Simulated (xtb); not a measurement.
# A workflow on CH4BN2Si− (SMILES N#CB(N)[SiH2-]), part 2 of 3

xtb 6.7.1.

## 4. Doublet [CH4BN2Si]2−: an optimisation with harmonic vibrations at GFN2-xTB (run 3)

File coord:

```
$coord
      3.376335872346     -4.170568865265     -1.045037444179  n
      2.140927418372     -2.382944643153     -0.668093774100  c
      0.484847031795     -0.122832198101     -0.200235380165  b
      1.077276171865      2.175962940723     -1.698088998327  n
     -2.072576024445     -0.281739267920      2.172655920005  si
      1.944414798672      1.937290531183     -3.382156228810  h
     -0.294287049388      3.495199645585     -1.844523875725  h
     -2.731523524102     -2.370699217866      3.881119514756  h
     -3.925414695118      1.720331074814      2.784341369285  h
$end
```

Started as:

```console
$ xtb coord --ohess tight -c -2 -u 1 | tee coord.out
```

What it wrote:

```text
* xtb version 6.7.1
   ID    Z sym.   atoms
    1    7 n      1, 4
    2    6 c      2
    3    5 b      3
    4   14 si     5
    5    1 h      6-9

           -------------------------------------------------
          |                Calculation Setup                |
           -------------------------------------------------

          program call               : xtb coord --ohess tight -c -2 -u 1
          coordinate file            : coord
          omp threads                :                     1

           -------------------------------------------------
          |                 G F N 2 - x T B                 |
           -------------------------------------------------

      * Hamiltonian:
        H0-scaling (s, p, d)           1.850000    2.230000    2.230000
        zeta-weighting                 0.500000
      * Dispersion:
        s8                             2.700000
        a1                             0.520000
        a2                             5.000000
        s9                             5.000000
      * Repulsion:
        kExp                           1.500000    1.000000
        rExp                           1.000000
      * Coulomb:
        alpha                          2.000000
        third order                    shell-resolved
        anisotropic                    true
        a3                             3.000000
        a5                             4.000000
        cn-shift                       1.200000
        cn-exp                         4.000000
        max-rad                        5.000000

          ...................................................
          :                      SETUP                      :
          :.................................................:
          :  # basis functions                  30          :
          :  # atomic orbitals                  29          :
          :  # shells                           15          :
          :  # electrons                        27          :
          :  max. iterations                   250          :
          :  Hamiltonian                  GFN2-xTB          :
          :  restarted?                      false          :
          :  GBSA solvation                  false          :
          :  PC potential                    false          :
          :  electronic temp.          300.0000000     K    :
          :  accuracy                    1.0000000          :
          :  -> integral cutoff          0.2500000E+02      :
          :  -> integral neglect         0.1000000E-07      :
          :  -> SCF convergence          0.1000000E-05 Eh   :
          :  -> wf. convergence          0.1000000E-03 e    :
          :  Broyden damping             0.4000000          :
          :  net charge                         -2          :
          :  unpaired electrons                  1          :
          ...................................................

 iter      E             dE          RMSdq      gap      omega  full diag
   1    -12.7085947 -0.127086E+02  0.966E+00    0.30       0.0  T
   2    -12.6848701  0.237246E-01  0.946E+00    0.70       1.0  T
   3    -13.1816164 -0.496746E+00  0.619E+00    0.94       1.0  T
[... 63 lines of this table left out ...]
  67    -14.0788152 -0.194891E-09  0.274E-04    0.73     121.6  T

   *** convergence criteria satisfied after 67 iterations ***

         #    Occupation            Energy/Eh            Energy/eV
      -------------------------------------------------------------
         1        2.0000           -1.5339330             -41.7404
       ...           ...                  ...                  ...
         8        2.0000           -0.1231910              -3.3522
         9        2.0000           -0.0992913              -2.7019
        10        2.0000           -0.0747340              -2.0336
[... 8 lines of this table left out ...]
        19                          0.4028464              10.9620
       ...                                ...                  ...
        29                          1.5444791              42.0274
      -------------------------------------------------------------
                  HL-Gap            0.0268264 Eh            0.7300 eV
             Fermi-level            0.1019548 Eh            2.7743 eV

 SCC (total)                   0 d,  0 h,  0 min,  0.011 sec
 SCC setup                      ...        0 min,  0.000 sec (  0.889%)
 Dispersion                     ...        0 min,  0.000 sec (  0.279%)
 classical contributions        ...        0 min,  0.000 sec (  0.089%)
 integral evaluation            ...        0 min,  0.001 sec (  6.203%)
 iterations                     ...        0 min,  0.009 sec ( 82.293%)
 molecular gradient             ...        0 min,  0.001 sec (  9.411%)
 printout                       ...        0 min,  0.000 sec (  0.661%)

[... 43 lines left out ...]
          :   energy convergence         0.1000000E-05 Eh   :
[... 27 lines left out ...]
 * total energy  :   -13.8861790 Eh     change       -0.2534151E-09 Eh
[... 33 lines left out ...]
 * total energy  :   -13.6665067 Eh     change        0.3535047E+00 Eh
[... 33 lines left out ...]
 * total energy  :   -13.8469243 Eh     change        0.1538104E+00 Eh
[... 33 lines left out ...]
 * total energy  :   -14.0558761 Eh     change       -0.8417813E-01 Eh
[... 33 lines left out ...]
 * total energy  :   -14.1138738 Eh     change       -0.6058929E+00 Eh
[... 33 lines left out ...]
 * total energy  :   -14.0861698 Eh     change        0.4161616E-01 Eh
[... 33 lines left out ...]
 * total energy  :   -14.1365747 Eh     change        0.1774805E-01 Eh
[... 33 lines left out ...]
 * total energy  :   -14.1210792 Eh     change        0.1188546E+00 Eh
[... 33 lines left out ...]
 * total energy  :   -14.2299479 Eh     change        0.3863221E-01 Eh
[... 33 lines left out ...]
 * total energy  :   -14.1509328 Eh     change        0.1183227E+00 Eh
[... 44 lines left out ...]
 * total energy  :   -14.2632527 Eh     change        0.2733531E-01 Eh
[... 33 lines left out ...]
 * total energy  :   -14.3586452 Eh     change       -0.1212004E+00 Eh
[... 33 lines left out ...]
 * total energy  :   -14.2973618 Eh     change       -0.1223958E+01 Eh
[... 33 lines left out ...]
 * total energy  :   -14.4069608 Eh     change       -0.3562020E+00 Eh
[... 33 lines left out ...]
 * total energy  :   -14.3481041 Eh     change        0.8312277E-01 Eh
[... 33 lines left out ...]
 * total energy  :   -14.4580928 Eh     change        0.1211523E-01 Eh
[... 33 lines left out ...]
 * total energy  :   -14.4742496 Eh     change        0.1165770E-01 Eh
[... 33 lines left out ...]
 * total energy  :   -14.4653583 Eh     change        0.2302449E-01 Eh
[... 33 lines left out ...]
 * total energy  :   -14.4982504 Eh     change       -0.2551005E-02 Eh
[... 33 lines left out ...]
 * total energy  :   -14.5021924 Eh     change       -0.1780730E-02 Eh
[... 33 lines left out ...]
 * total energy  :   -14.5373413 Eh     change       -0.3029846E-01 Eh
[... 44 lines left out ...]
 * total energy  :   -18.5000975 Eh     change       -0.3503007E+01 Eh
[... 33 lines left out ...]
 * total energy  :   -16.4054134 Eh     change       -0.1599400E+02 Eh
[... 49 lines left out ...]
 * total energy  :   -17.0540364 Eh     change       -0.9898600E+01 Eh
[... 33 lines left out ...]
 * total energy  :     1.9270048 Eh     change        0.1045752E+02 Eh
[... 33 lines left out ...]
 * total energy  :   -20.3328204 Eh     change       -0.5044118E+01 Eh
[... 33 lines left out ...]
 * total energy  :   -27.8622324 Eh     change       -0.4714019E+01 Eh
[... 33 lines left out ...]
 * total energy  :   -35.0017088 Eh     change       -0.1189807E+02 Eh
[... 33 lines left out ...]
 * total energy  :   -33.3633825 Eh     change       -0.2867272E+02 Eh
[... 33 lines left out ...]
 * total energy  :   -37.8905167 Eh     change       -0.1429852E+02 Eh
[... 33 lines left out ...]
 * total energy  :   -37.6678447 Eh     change       -0.1346430E+02 Eh
[... 33 lines left out ...]
 * total energy  :   -48.4852561 Eh     change       -0.1252824E+02 Eh
[... 33 lines left out ...]
 * total energy  :   -49.6310700 Eh     change       -0.1982328E+02 Eh
[... 33 lines left out ...]
 * total energy  :   -74.5976444 Eh     change       -0.2637501E+02 Eh
[... 33 lines left out ...]
 * total energy  :   -76.1815749 Eh     change       -0.1086519E+02 Eh
[... 44 lines left out ...]
 * total energy  :   -50.1099117 Eh     change        0.9041882E+01 Eh
[... 8 lines left out ...]
 iter      E             dE          RMSdq      gap      omega  full diag
   1   -227.5198743 -0.227520E+03  0.541E+01    1.77       0.0  T
   2   -232.3482446 -0.482837E+01  0.314E+01    3.06       1.0  T
   3   -234.6407284 -0.229248E+01  0.214E+01    2.54       1.0  T
[... 246 lines of this table left out ...]
 250   -234.4985590 -0.931275E+01  0.146E+02    1.86       1.0  T
     SCC iter.                  ...        0 min,  0.151 sec
     gradient                   ...        0 min,  0.001 sec
================
 final structure:
================
$coord
        3.37633587234600       -4.17056886526500       -1.04503744417900      n
        2.14092741837200       -2.38294464315300       -0.66809377410000      c
        0.48484703179500       -0.12283219810100       -0.20023538016500      b
[... 5 lines of this table left out ...]
       -3.92541469511800        1.72033107481400        2.78434136928500      h
$eht charge=-2 unpaired=1
$end

 Bond Distances (Angstroems)
 ---------------------------
N1-C2=1.1671         C2-N1=1.1671         C2-B3=1.5032         B3-C2=1.5032         B3-N4=1.4854         B3-Si5=1.8481
N4-B3=1.4854         N4-H6=1.0103         N4-H7=1.0100         Si5-B3=1.8481        Si5-H8=1.4700        Si5-H9=1.4794
H6-N4=1.0103         H7-N4=1.0100         H8-Si5=1.4700        H9-Si5=1.4794
 C  B  Rav=1.5032 sigma=0.0000  Rmin=1.5032  Rmax=1.5032     1
 N  H  Rav=1.0102 sigma=0.0001  Rmin=1.0100  Rmax=1.0103     2
 N  B  Rav=1.4854 sigma=0.0000  Rmin=1.4854  Rmax=1.4854     1
 N  C  Rav=1.1671 sigma=0.0000  Rmin=1.1671  Rmax=1.1671     1
 Si H  Rav=1.4747 sigma=0.0047  Rmin=1.4700  Rmax=1.4794     2
 Si B  Rav=1.8481 sigma=0.0000  Rmin=1.8481  Rmax=1.8481     1

 selected bond angles (degree)
 --------------------
B3-C2-N1=178.40                N4-B3-C2=116.15                Si5-B3-C2=120.17               Si5-B3-N4=123.67
H6-N4-B3=117.66                H7-N4-B3=117.09                H7-N4-H6=110.19                H8-Si5-B3=128.74
H9-Si5-B3=126.97               H9-Si5-H8=104.29

 selected dihedral angles (degree)
 ---------------------------------
N4-B3-C2-N1=236.37            Si5-B3-C2-N1= 57.57           H6-N4-B3-C2= 26.09            H6-N4-B3-Si5=204.85
H7-N4-B3-C2=160.98            H7-N4-B3-Si5=339.73           H8-Si5-B3-C2=  3.18           H8-Si5-B3-N4=184.48
H9-Si5-B3-C2=182.71           H9-Si5-B3-N4=  4.00
           -------------------------------------------------
          |                Final Singlepoint                |
           -------------------------------------------------

          ...................................................
          :                      SETUP                      :
          :.................................................:
          :  # basis functions                  30          :
          :  # atomic orbitals                  29          :
          :  # shells                           15          :
          :  # electrons                        27          :
          :  max. iterations                   250          :
          :  Hamiltonian                  GFN2-xTB          :
          :  restarted?                      false          :
          :  GBSA solvation                  false          :
          :  PC potential                    false          :
          :  electronic temp.          300.0000000     K    :
          :  accuracy                    1.0000000          :
          :  -> integral cutoff          0.2500000E+02      :
          :  -> integral neglect         0.1000000E-07      :
          :  -> SCF convergence          0.1000000E-05 Eh   :
          :  -> wf. convergence          0.1000000E-03 e    :
          :  Broyden damping             0.4000000          :
          :  net charge                         -2          :
          :  unpaired electrons                  1          :
          ...................................................

 iter      E             dE          RMSdq      gap      omega  full diag
   1     13.7815381  0.137815E+02  0.133E+02   12.23       0.0  T
   2      0.8368876 -0.129447E+02  0.754E+01    1.78       1.0  T
   3    -14.3464464 -0.151833E+02  0.439E+01    1.19       1.0  T
[... 57 lines of this table left out ...]
  61    -20.0116170 -0.660448E-08  0.382E-04    3.68      87.2  T

   *** convergence criteria satisfied after 61 iterations ***

         #    Occupation            Energy/Eh            Energy/eV
      -------------------------------------------------------------
         1        2.0000           -3.5383021             -96.2821
       ...           ...                  ...                  ...
         8        2.0000           -0.4022529             -10.9459
         9        2.0000           -0.3668750              -9.9832
        10        2.0000           -0.3609075              -9.8208
[... 8 lines of this table left out ...]
        19                          0.2018325               5.4921
       ...                                ...                  ...
        29                          3.3183094              90.2958
      -------------------------------------------------------------
                  HL-Gap            0.1351835 Eh            3.6785 eV
             Fermi-level           -0.2632247 Eh           -7.1627 eV

 SCC (total)                   0 d,  0 h,  0 min,  0.009 sec
 SCC setup                      ...        0 min,  0.000 sec (  0.439%)
 Dispersion                     ...        0 min,  0.000 sec (  0.193%)
 classical contributions        ...        0 min,  0.000 sec (  0.066%)
 integral evaluation            ...        0 min,  0.001 sec (  6.403%)
 iterations                     ...        0 min,  0.007 sec ( 80.815%)
 molecular gradient             ...        0 min,  0.001 sec ( 11.435%)
 printout                       ...        0 min,  0.000 sec (  0.583%)

         :::::::::::::::::::::::::::::::::::::::::::::::::::::
         ::                     SUMMARY                     ::
         :::::::::::::::::::::::::::::::::::::::::::::::::::::
         :: total energy             -19.818980831525 Eh    ::
         :: gradient norm              1.609596205374 Eh/a0 ::
         :: HOMO-LUMO gap              3.678530510202 eV    ::
         ::.................................................::
         :: SCC energy               -20.011611032673 Eh    ::
         :: -> isotropic ES          -11.202217199377 Eh    ::
         :: -> anisotropic ES         -0.012484711941 Eh    ::
         :: -> anisotropic XC         -0.012269927708 Eh    ::
         :: -> dispersion             -0.007947280387 Eh    ::
         :: repulsion energy           0.192630201148 Eh    ::
         :: add. restraining           0.000000000000 Eh    ::
         :: total charge              -2.000000000000 e     ::
         :::::::::::::::::::::::::::::::::::::::::::::::::::::

last geometry written to: xtblast.coord

########################################################################
[ERROR] Program stopped due to fatal error
-7- Geometry optimization failed
-6- xtb_geoopt: Trying to recover from failed geometry optimization
-5- xtb_geoopt: Geometry optimization did not converge
-4- optimizer_ancopt: Could not relax/optimize structure
-3- optimizer_relax: SCF not converged, aborting...
-2- xtb_calculator_singlepoint: Electronic structure method terminated
-1- scf: Self consistent charge iterator did not converge
########################################################################
```

Standard error:

```text
ERROR STOP
Error termination. Backtrace:
abnormal termination of xtb
```

Wall time 0.56 s (1 thread of Intel Xeon 6975P-C (Granite Rapids), shared host).

No converged result was reached.

(Part 2 of 3 ends here.)
